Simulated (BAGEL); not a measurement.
**GeSe (Germanium monoselenide) at B3LYP/6-31G(d) (density fitting with qzvpp-jkfit, spherical functions)**

Aim: the energy change on altering one bond length of GeSe (Germanium monoselenide) at B3LYP/6-31G* (density fitting with qzvpp-jkfit, spherical functions), from 2 runs. 

The calculation is run with BAGEL 1.2.2.

7 further runs of the same task are left out: 1 that didn't finish, 6 set aside as unsound or not needed.

## Step 1: The structure to begin with

GeSe has 2 atoms, charge 0, and is taken as a singlet. As SMILES, `[Ge-]#[Se+]`. Geometry: the measured bond length.

Bond lengths: Ge1–Se2 2.135 Å.

## Step 2: A single-point energy at B3LYP/6-31G(d) (density fitting with qzvpp-jkfit, spherical functions)

calc.json

```json
{ "bagel": [

{
  "title": "molecule",
  "basis": "6-31gs.json",
  "df_basis": "qzvpp-jkfit",
  "angstrom": true,
  "geometry": [
    { "atom": "Ge", "xyz": [       0.000000,       0.000000,       0.000000 ] },
    { "atom": "Se", "xyz": [       0.000000,       0.000000,       2.134629 ] }
  ]
},

{ "title": "ks", "xc_func": "b3lyp" },

{ "title": "print", "file": "orbitals.molden", "orbitals": true }

]}
```

The basis set 6-31G* is read from a file made from the Basis Set Exchange's data (not shown).

Launch:

```console
BAGEL_NUM_THREADS=1 BAGEL calc.json > calc.out
```

The program printed:

```text
* using 1 threads per process

  ===============================================================
  ===============================================================

  *** Geometry ***

  { "atom" : "Ge", "xyz" : [      0.000000,      0.000000,      0.000000 ] },
  { "atom" : "Se", "xyz" : [      0.000000,      0.000000,      4.033864 ] },

  Number of auxiliary basis functions:      532

  Since a DF basis is specified, we compute 2- and 3-index integrals:
    o Being stored without compression. Storage requirement is 0.017 GB

  Number of basis functions:       64
  Number of electrons      :       66

    * METHOD: MOLECULE                             0.25

  *** Kohn-Sham DFT ***

    * Removing 1957 points whose weight is below 1.00e-10
    * Grid points: 27855

  === Nuclear Repulsion ===
   269.7165667706

       - DIIS with orbital gradients will be used.

  === KS iteration (b3lyp / 6-31gs.json) ===
      0      -4394.48247700          0.23678325           0.15
      1      -4201.92412393          0.38809219           0.14
      2      -4165.15349884          0.15738584           0.14
      3      -4059.00891188          0.14766745           0.14
      4      -4459.01292026          0.23867911           0.14
      5      -4466.47933278          0.21560055           0.14
      6      -4466.30600659          0.21394364           0.14
      7      -4465.22186341          0.21078895           0.14
      8      -4108.91481227          0.15954630           0.14
      9      -4059.94279595          0.16466726           0.14
     10      -4468.19644647          0.21033151           0.14
     11      -4468.70798100          0.20556047           0.14
     12      -4466.45862179          0.19717925           0.14
     13      -4467.69376236          0.19322725           0.14
     14      -4115.21966259          0.19487672           0.14
     15      -4135.58191396          0.29259367           0.14
[... 20 lines of this table left out ...]
     36      -4478.09653509          0.00003204           0.14
     37      -4478.09653548          0.00000252           0.14
     38      -4478.09653549          0.00000045           0.14
     39      -4478.09653549          0.00000031           0.14
     40      -4478.09653549          0.00000011           0.14
     41      -4478.09653549          0.00000002           0.14
     42      -4478.09653549          0.00000001           0.14
     43      -4478.09653549          0.00000000           0.14
    * SCF iteration converged.

    * Permanent dipole moment:
           (   -0.000000,    -0.000000,     0.666329) a.u.

    * METHOD: KS                                   6.16

    * METHOD: PRINT                                0.01

  ===============================================================
```

It took 6.6 s on 1 thread of Arm Neoverse V2, shared host.

## Step 3: The distorted shape at the same level

job.json

```json
{ "bagel" : [

{
  "title" : "molecule",
  "basis" : "6-31gs.json",
  "df_basis" : "qzvpp-jkfit",
  "angstrom" : "true",
  "geometry" : [
    { "atom" : "Ge", "xyz" : [       0.000000,       0.000000,      -0.320171 ] },
    { "atom" : "Se", "xyz" : [       0.000000,       0.000000,       2.134629 ] }
  ]
},

{
  "title" : "ks",
  "xc_func" : "b3lyp"
},

{
  "title" : "print",
  "file" : "orbitals.molden",
  "orbitals" : "true"
}

]}
```

The basis set 6-31G* is read from a file made from the Basis Set Exchange's data (not shown).

Launch:

```console
BAGEL_NUM_THREADS=1 BAGEL job.json > job.out
```

The program printed:

```text
* using 1 threads per process

  ===============================================================
  ===============================================================

  *** Geometry ***

  { "atom" : "Ge", "xyz" : [      0.000000,      0.000000,     -0.605036 ] },
  { "atom" : "Se", "xyz" : [      0.000000,      0.000000,      4.033864 ] },

  Number of auxiliary basis functions:      532

  Since a DF basis is specified, we compute 2- and 3-index integrals:
    o Being stored without compression. Storage requirement is 0.017 GB

  Number of basis functions:       64
  Number of electrons      :       66

    * METHOD: MOLECULE                             0.25

  *** Kohn-Sham DFT ***

    * Removing 1753 points whose weight is below 1.00e-10
    * Grid points: 28059

  === Nuclear Repulsion ===
   234.5383759202

       - DIIS with orbital gradients will be used.

  === KS iteration (b3lyp / 6-31gs.json) ===
      0      -4393.93920419          0.23184094           0.15
      1      -4188.29313719          0.39053344           0.14
      2      -4092.40753803          0.11876143           0.14
      3      -4045.27677281          0.15124122           0.14
      4      -4435.69458338          0.20790088           0.14
      5      -4456.45835136          0.18836133           0.14
      6      -4457.96587847          0.18838722           0.14
      7      -4458.48327749          0.18803977           0.14
      8      -4093.30355106          0.14641671           0.14
      9      -4052.72759081          0.18613880           0.14
     10      -4458.88087522          0.18208891           0.14
     11      -4457.14642194          0.17663181           0.14
     12      -4457.73837598          0.17439055           0.14
     13      -4458.10341398          0.17136817           0.14
     14      -4102.11995878          0.19065639           0.14
     15      -4310.84929987          0.31410975           0.14
[... 19 lines of this table left out ...]
     35      -4478.07388577          0.00007489           0.14
     36      -4478.07388884          0.00002466           0.14
     37      -4478.07388914          0.00000458           0.14
     38      -4478.07388916          0.00000070           0.14
     39      -4478.07388916          0.00000020           0.14
     40      -4478.07388916          0.00000007           0.14
     41      -4478.07388916          0.00000003           0.14
     42      -4478.07388916          0.00000000           0.14
    * SCF iteration converged.

    * Permanent dipole moment:
           (    0.000000,    -0.000000,     1.165275) a.u.

    * METHOD: KS                                   6.02

    * METHOD: PRINT                                0.01

  ===============================================================
```

Wall time 6.6 s (1 thread of Arm Neoverse V2, shared host).

## Step 4: Summary of results

At B3LYP/6-31G* (density fitting with qzvpp-jkfit, spherical functions):

| quantity | value |
| --- | --- |
| first shape: total energy | -4478.09654 Eh |
| first shape: dipole moment | 1.69 D |
| first shape: HOMO energy | -7.35 eV |
| first shape: LUMO energy | -2.63 eV |
| first shape: HOMO–LUMO gap | 4.72 eV |
| distorted shape: total energy | -4478.07389 Eh |
| distorted shape: dipole moment | 2.96 D |
| distorted shape: HOMO energy | -6.69 eV |
| distorted shape: LUMO energy | -3.29 eV |
| distorted shape: HOMO–LUMO gap | 3.41 eV |
| energy change with the Ge1–Se2 bond stretched from 2.135 to 2.455 Å | 0.616 eV |

With the Ge1–Se2 bond stretched from 2.135 to 2.455 Å the energy rises by 0.62 eV (59.5 kJ/mol). The first shape isn't relaxed at this level, so the change isn't measured from a minimum.
